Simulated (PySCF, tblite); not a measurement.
# C4H4B2ClF: geometry, infrared bands and NMR shifts

What infrared bands and NMR shifts should C4H4B2ClF (`FB1C=CBC=C1Cl`) show?

The runs use tblite 0.8.0 and PySCF 2.14.0, with density-fitted response routines of our own; the level of theory stands in each step. All values are computed, except where a source is named. Atoms are numbered from 0 throughout.

**1. The starting structure**

12 atoms, charge 0, multiplicity 1; geometry from: force field or distance geometry start.

Bonds of the start (Å): F0–B1 1.44, B1–C2 1.57, C2–C3 1.34, C3–B4 1.59, B4–C5 1.58, C5–C6 1.35, C6–Cl7 1.76, C6–B1 1.59, C2–H8 1.09, C3–H9 1.09, B4–H10 1.18, C5–H11 1.09.

**2. Optimising the geometry with GFN2-xTB**

The job: settings as JSON, then the geometry in Å.

```
{"job": {"kind": "relax", "xc": "GFN2-xTB", "basis": "xTB"}, "charge": 0, "multiplicity": 1}
F      1.122600     2.658800     0.010500
B      0.531800     1.341800    -0.004900
C     -1.019800     1.131200     0.006200
C     -1.572400    -0.088200    -0.011800
B     -0.667400    -1.391000    -0.001200
C      0.895000    -1.187000    -0.009300
C      1.447100     0.047600    -0.004300
Cl     3.200000     0.230900     0.005700
H     -1.668400     2.004700     0.007600
H     -2.655000    -0.210000    -0.000100
H     -1.146100    -2.471500    -0.015700
H      1.533600    -2.068000    -0.008700
```

The run is started by

```sh
$ OMP_NUM_THREADS=1 python probes_run.py task.json out
```

The driver reads the jobs from task.json and runs them one after another.

What it wrote:

```text
step      E/eV     max force
  0    -607.35513    3.201
  1    -607.53678    1.804
  2    -607.56899    2.304
  3    -607.60782    0.612
  4    -607.62404    0.348
  5    -607.63792    0.140
  6    -607.63887    0.097
  7    -607.63987    0.093
  8    -607.64049    0.107
  9    -607.64108    0.059
 10    -607.64126    0.026
 11    -607.64132    0.020
 12    -607.64134    0.017
 13    -607.64136    0.016
 14    -607.64138    0.013
 15    -607.64140    0.012
 16    -607.64141    0.009
```

Relaxation path:

| step | energy from step 0 (eV) | largest force (eV/Å) |
| --- | --- | --- |
| 0 | 0.0000 | 3.2011 |
| 1 | -0.1816 | 1.8038 |
| 2 | -0.2139 | 2.3035 |
| 3 | -0.2527 | 0.6125 |
| 4 | -0.2689 | 0.3484 |
| 5 | -0.2828 | 0.1405 |
| 6 | -0.2837 | 0.0966 |
| 7 | -0.2847 | 0.0931 |
| 8 | -0.2854 | 0.1073 |
| 9 | -0.2859 | 0.0588 |
| 10 | -0.2861 | 0.0261 |
| 11 | -0.2862 | 0.0197 |
| 12 | -0.2862 | 0.0170 |
| 13 | -0.2862 | 0.0157 |
| 14 | -0.2862 | 0.0132 |
| 15 | -0.2863 | 0.0117 |
| 16 | -0.2863 | 0.0086 |

Distances of close pairs at the start and the end, largest changes first:

| bond | before (Å) | after (Å) | change (Å) |
| --- | --- | --- | --- |
| F0–B1 | 1.444 | 1.318 | -0.125 |
| B4–C5 | 1.576 | 1.548 | -0.027 |
| C6–Cl7 | 1.762 | 1.736 | -0.027 |
| C3–B4 | 1.586 | 1.561 | -0.026 |
| B4–H10 | 1.182 | 1.170 | -0.012 |
| B1–C6 | 1.585 | 1.573 | -0.012 |
| B1–C2 | 1.566 | 1.556 | -0.010 |
| C5–C6 | 1.352 | 1.346 | -0.007 |

The end geometry stands in the next job.

**3. Infrared spectrum with GFN2-xTB**

The job: settings as JSON, then the geometry in Å.

```
{"job": {"kind": "ir", "xc": "GFN2-xTB", "basis": "xTB"}, "charge": 0, "multiplicity": 1}
F      1.069571     2.533304     0.006911
B      0.528369     1.331040     0.002523
C     -1.016778     1.146317     0.001716
C     -1.548187    -0.089390    -0.002840
B     -0.649705    -1.365328    -0.009332
C      0.888101    -1.183989    -0.006847
C      1.435097     0.045333    -0.001856
Cl     3.161157     0.229838     0.002758
H     -1.666120     2.015582     0.006674
H     -2.629426    -0.184871    -0.002710
H     -1.120548    -2.436019    -0.013895
H      1.549670    -2.042503    -0.009128
```

What it wrote:

```text
mode    cm-1     km/mol
  1      35.7      0.19
  2      89.2      0.08
  3     173.7      0.71
  4     178.0      0.41
  5     302.4      0.73
  6     316.4      0.42
  7     396.9     12.44
  8     446.8      1.75
  9     498.3     18.17
 10     574.3      7.09
 11     666.9      2.18
 12     680.8      3.00
 13     761.3    113.27
 14     858.5     36.07
 15     884.1     80.39
 16     888.4     33.78
 17     937.5      1.31
 18     986.5      0.03
 19    1081.9     34.54
 20    1144.4     57.24
 21    1226.2    182.03
 22    1263.5      8.22
 23    1284.1    239.69
 24    1348.7    155.01
 25    1555.2    234.32
 26    1606.0      2.44
 27    2654.4    149.26
 28    3015.8     33.84
 29    3033.0     84.88
 30    3041.6     21.43
```

The strongest bands and the atoms that carry them (share of the mass-weighted mode):

| cm⁻¹ | km/mol | atoms |
| --- | --- | --- |
| 761 | 113.3 | H8 21 %, H9 17 %, B4 14 %, H10 14 % |
| 884 | 80.4 | H11 64 %, C5 20 % |
| 1226 | 182.0 | B4 33 %, H8 20 %, H9 20 % |
| 1284 | 239.7 | B1 39 %, H11 17 %, H9 13 %, F0 13 % |
| 1349 | 155.0 | H9 28 %, H8 24 %, C2 14 %, B1 14 % |
| 1555 | 234.3 | C5 43 %, C6 42 % |
| 2654 | 149.3 | H10 92 % |
| 3033 | 84.9 | H8 60 %, H9 32 % |

**4. Shielding tensors: PBE0/pcSseg-1**

The job, as its differences from that of step 3:

```diff
@@ -1,2 +1,2 @@
-{"job": {"kind": "ir", "xc": "GFN2-xTB", "basis": "xTB"}, "charge": 0, "multiplicity": 1}
+{"job": {"kind": "nmr", "xc": "PBE0", "basis": "pcSseg-1"}, "charge": 0, "multiplicity": 1}
 F      1.069571     2.533304     0.006911
```

Method: GIAO PBE0/pcSseg-1 NMR shielding, non-relativistic, gas phase.

What it wrote:

```text
coarse grid: 11712 points
cycle   1  E = -763.9417383811  dE =  1.089e+00  |g| = 5.350e-01  |ddm| = 3.385e+00
cycle   2  E = -763.8755301908  dE =  6.621e-02  |g| = 8.089e-01  |ddm| = 9.170e-01
cycle   3  E = -763.9983381335  dE = -1.228e-01  |g| = 1.144e-01  |ddm| = 6.134e-01
cycle   4  E = -764.0013635946  dE = -3.025e-03  |g| = 4.874e-02  |ddm| = 1.441e-01
cycle   5  E = -764.0019208248  dE = -5.572e-04  |g| = 1.819e-02  |ddm| = 5.248e-02
cycle   6  E = -764.0019931168  dE = -7.229e-05  |g| = 3.677e-03  |ddm| = 1.768e-02
cycle   7  E = -764.0019965904  dE = -3.474e-06  |g| = 1.280e-03  |ddm| = 4.414e-03
final grid: 112088 points
cycle   8  E = -764.0497551207  dE = -4.759e-05  |g| = 7.300e-03  |ddm| = 2.988e-02
cycle   9  E = -764.0497480741  dE =  7.047e-06  |g| = 8.853e-03  |ddm| = 1.512e-02
cycle  10  E = -764.0497686331  dE = -2.056e-05  |g| = 1.396e-03  |ddm| = 9.077e-03
cycle  11  E = -764.0497689979  dE = -3.648e-07  |g| = 3.728e-04  |ddm| = 1.354e-03
cycle  12  E = -764.0497690261  dE = -2.827e-08  |g| = 9.183e-05  |ddm| = 3.234e-04
cycle  13  E = -764.0497690279  dE = -1.760e-09  |g| = 4.048e-05  |ddm| = 1.158e-04
cycle  14  E = -764.0497690283  dE = -3.936e-10  |g| = 1.097e-05  |ddm| = 3.653e-05
converged SCF energy = -764.0497690283

GIAO shielding tensors (ppm)
atom      isotropic    diamagn.    paramagn.     s11        s22        s33       span
  0 F      219.176     465.093    -245.918     51.661    135.647    470.219    418.558
  1 B       64.804     189.999    -125.195     41.236     66.754     86.422     45.185
  2 C       26.389     258.403    -232.015    -93.443     10.290    162.319    255.762
  3 C       16.861     256.299    -239.438   -119.435     -5.437    175.455    294.890
  4 B       41.964     190.839    -148.875     -6.795     11.078    121.608    128.403
  5 C       25.554     253.492    -227.938    -95.427     19.788    152.302    247.730
  6 C       11.098     257.673    -246.575   -106.944     25.036    115.203    222.147
  7 Cl     635.714    1145.540    -509.826    384.380    678.690    844.072    459.692
  8 H       24.554      30.199      -5.645     21.163     24.742     27.757      6.594
  9 H       23.799      30.179      -6.380     19.356     24.721     27.320      7.964
 10 H       25.424      29.451      -4.028     22.121     27.038     27.111      4.990
 11 H       23.956      30.550      -6.595     18.658     23.905     29.304     10.647
```

It took 1.7 min on 1 thread of Intel Xeon at 2.50GHz, shared host; peak memory 0.74 GiB.

The references, computed at this level on geometries of the same kind, shield at (ppm): ¹H TMS 31.72, ¹³C TMS 186.9, ¹⁹F CFCl3 170.9, ¹¹B BF3·OEt2 100.1, ³⁵Cl HCl 950. Their shielding less the atom's gives the shift. The references are single molecules in the gas phase, so shifts against H2O, NH3, PH3, H3PO4 or CFCl3 are not on the usual liquid scales and can be off by tens of ppm.

| atoms | environment | σ (ppm) | δ (ppm) | δ scaled to CDCl3 |
| --- | --- | --- | --- | --- |
| C6 | fully substituted alkene carbon | 11.1 | 175.8 | 169.7 |
| C3 | alkene CH | 16.9 | 170.1 | 164.1 |
| C5 | alkene CH | 25.6 | 161.4 | 155.6 |
| C2 | alkene CH | 26.4 | 160.5 | 154.8 |
| H9 | hydrogen on an alkene CH | 23.80 | 7.92 | 7.57 |
| H11 | hydrogen on an alkene CH | 23.96 | 7.76 | 7.42 |
| H8 | hydrogen on an alkene CH | 24.55 | 7.16 | 6.86 |
| H10 | hydrogen on a boron bonded to 2 C, in a 6-membered ring | 25.42 | 6.29 | – |
| F0 | fluorine bonded to B | 219.2 | -48.2 | – |
| B4 | boron bonded to 2 C, H, in a 6-membered ring | 42.0 | 58.1 | – |
| B1 | boron bonded to 2 C, F, in a 6-membered ring | 64.8 | 35.3 | – |
| Cl7 | chlorine bonded to C | 636 | 314 | – |

The scaled column applies a straight-line fit of computed shieldings to shifts measured in CDCl3, with any fitted terms for Cl, Br or S neighbours, and one for carbons that bear F (root-mean-square error 0.16 ppm for H, 1.9 ppm for C).

Charges from the same density, by scheme (e):

| atoms | Mulliken | IAO | Hirshfeld | ESP fit |
| --- | --- | --- | --- | --- |
| F0 | -0.26 | -0.28 | -0.12 | -0.32 |
| B1 | 0.76 | 0.51 | 0.24 | 0.77 |
| C2 | -0.31 | -0.26 | -0.10 | -0.42 |
| C3 | -0.32 | -0.22 | -0.09 | -0.16 |
| B4 | 0.41 | 0.13 | 0.16 | 0.28 |
| C5 | -0.23 | -0.25 | -0.11 | -0.13 |
| C6 | -0.34 | -0.11 | -0.03 | -0.26 |
| Cl7 | -0.06 | -0.01 | -0.03 | -0.05 |

Mayer bond orders: F0–B1 1.17, B1–C2 0.98, C2–C3 1.84, C3–B4 0.97, B4–C5 0.99, C5–C6 1.77, C6–Cl7 1.07, C6–B1 0.83.

Ring of atoms B1, C2, C3, B4, C5, C6: NICS(0) 9.3, NICS(1) 3.2, NICS(1)zz 15.0 ppm (means of both faces).

The fields below are evaluated on a grid from the run's orbitals.

Frontier orbitals at PBE0/pcSseg-1, with the share of their density that lies nearest to each atom:

| orbital | energy (eV) | lies on |
| --- | --- | --- |
| HOMO | -7.74 | C5 26 %; Cl7 26 %; C6 16 % |
| LUMO | -3.73 | B4 25 %; B1 19 %; C2, C6 about 11 % each |

ELF in a plane through or near 12 of the atoms.

Values, 10 rows by 14 columns:
```
0.00 0.00 0.00 0.00 0.00 0.00 0.00 0.00 0.00 0.00 0.00 0.00 0.00 0.00
0.00 0.00 0.00 0.00 0.00 0.02 0.06 0.00 0.00 0.00 0.00 0.00 0.00 0.00
0.00 0.00 0.00 0.00 0.06 0.80 0.87 0.29 0.07 0.83 0.05 0.00 0.00 0.00
0.00 0.01 0.39 0.67 0.03 0.46 0.76 0.38 0.78 1.00 0.78 0.00 0.00 0.00
0.00 0.09 0.76 0.34 0.70 0.78 0.78 0.84 0.52 0.44 0.04 0.02 0.00 0.00
0.00 0.15 0.86 0.78 0.65 0.35 0.51 0.10 0.43 0.57 1.00 0.96 0.00 0.00
0.00 0.00 0.28 0.07 0.29 0.87 0.35 0.38 0.36 0.18 0.47 0.19 0.00 0.00
0.00 0.00 0.00 0.02 0.97 0.99 0.14 0.86 1.00 0.82 0.00 0.00 0.00 0.00
0.00 0.00 0.00 0.00 0.00 0.01 0.00 0.66 0.98 0.44 0.00 0.00 0.00 0.00
0.00 0.00 0.00 0.00 0.00 0.00 0.00 0.00 0.00 0.00 0.00 0.00 0.00 0.00
```
The map spans 11.5 Å across and 10.4 Å up, centred on the molecule. Atoms in the plane (x, y in Å): F0 (-0.9, 2.6), B1 (-0.4, 1.4), C2 (1.1, 1.1), C3 (1.5, -0.2), B4 (0.6, -1.4), C5 (-1.0, -1.1), C6 (-1.4, 0.1), Cl7 (-3.1, 0.4), H8 (1.8, 1.9), H9 (2.6, -0.4), H10 (1.0, -2.5), H11 (-1.7, -1.9).

log10 of the density (e/Å³) in the same plane.

Ten even steps from '0' (-4.0) to '9' (2.0):
```
0000000000000000000000000000
0000000000011000000000000000
0000000001233210000000000000
0000000023455432121100000000
0000111235677643333321000000
0012233345788654555432100000
0023444444677655666543100000
0134566655568867776543100000
0234678766666666876543210000
1235679866876556776655321000
0234567666776556797765421000
0123455555677666666655421000
0012334456677679655443210000
0001123356766666654322100000
0000012345554556754321000000
0000001233433455554211000000
0000000011222234432210000000
0000000000001122221000000000
0000000000000011110000000000
0000000000000000000000000000
```
The map spans 11.5 Å across and 10.4 Å up, centred on the molecule. Atoms in the plane (x, y in Å): F0 (-0.9, 2.6), B1 (-0.4, 1.4), C2 (1.1, 1.1), C3 (1.5, -0.2), B4 (0.6, -1.4), C5 (-1.0, -1.1), C6 (-1.4, 0.1), Cl7 (-3.1, 0.4), H8 (1.8, 1.9), H9 (2.6, -0.4), H10 (1.0, -2.5), H11 (-1.7, -1.9).

On the surface of density 0.002 e/bohr³ the electrostatic potential runs from -0.75 V near F0 to 1.49 V near B1.

**5. Results**

| quantity | value |
| --- | --- |
| strongest single infrared mode (GFN2-xTB) | 1284 cm⁻¹, 240 km/mol |
| zero-point energy (GFN2-xTB) | 45.6 kcal/mol |
| ¹³C shifts against TMS (PBE0/pcSseg-1) | 175.8, 170.1, 161.4, 160.5 ppm |
| ¹H shifts against TMS (PBE0/pcSseg-1) | 7.92, 7.76, 7.16, 6.29 ppm |
| ¹⁹F shifts against CFCl3 (PBE0/pcSseg-1) | -48.2 ppm |
| ¹¹B shifts against BF3·OEt2 (PBE0/pcSseg-1) | 58.1, 35.3 ppm |
| ³⁵Cl shifts against HCl (PBE0/pcSseg-1) | 314 ppm |
| surface potential, least and greatest | -0.75 V and 1.49 V |

The optimisation took 16 steps and gained 0.286 eV; among the close pairs (by a distance rule), F0–B1 changed most, from 1.444 to 1.318 Å. All 30 modes are real, so the xTB geometry is a minimum. The strongest single mode, at 1284 cm⁻¹, is spread over several atoms, B1, H11, H9, F0 among them. GFN2-xTB is a fitted tight-binding method: band positions and strengths are rough. Its intensities can rank the bands wrongly. At PBE0/pcSseg-1: Shielding is most anisotropic at Cl7 (span 460 ppm, paramagnetic term -510 ppm). NICS(1)zz of 15 ppm above the planar ring from B1 marks a paratropic (antiaromatic) ring current. By nearest atom (PBE0/pcSseg-1), the HOMO sits on C5 26 %; Cl7 26 % and the LUMO on B4 25 %; B1 19 %.
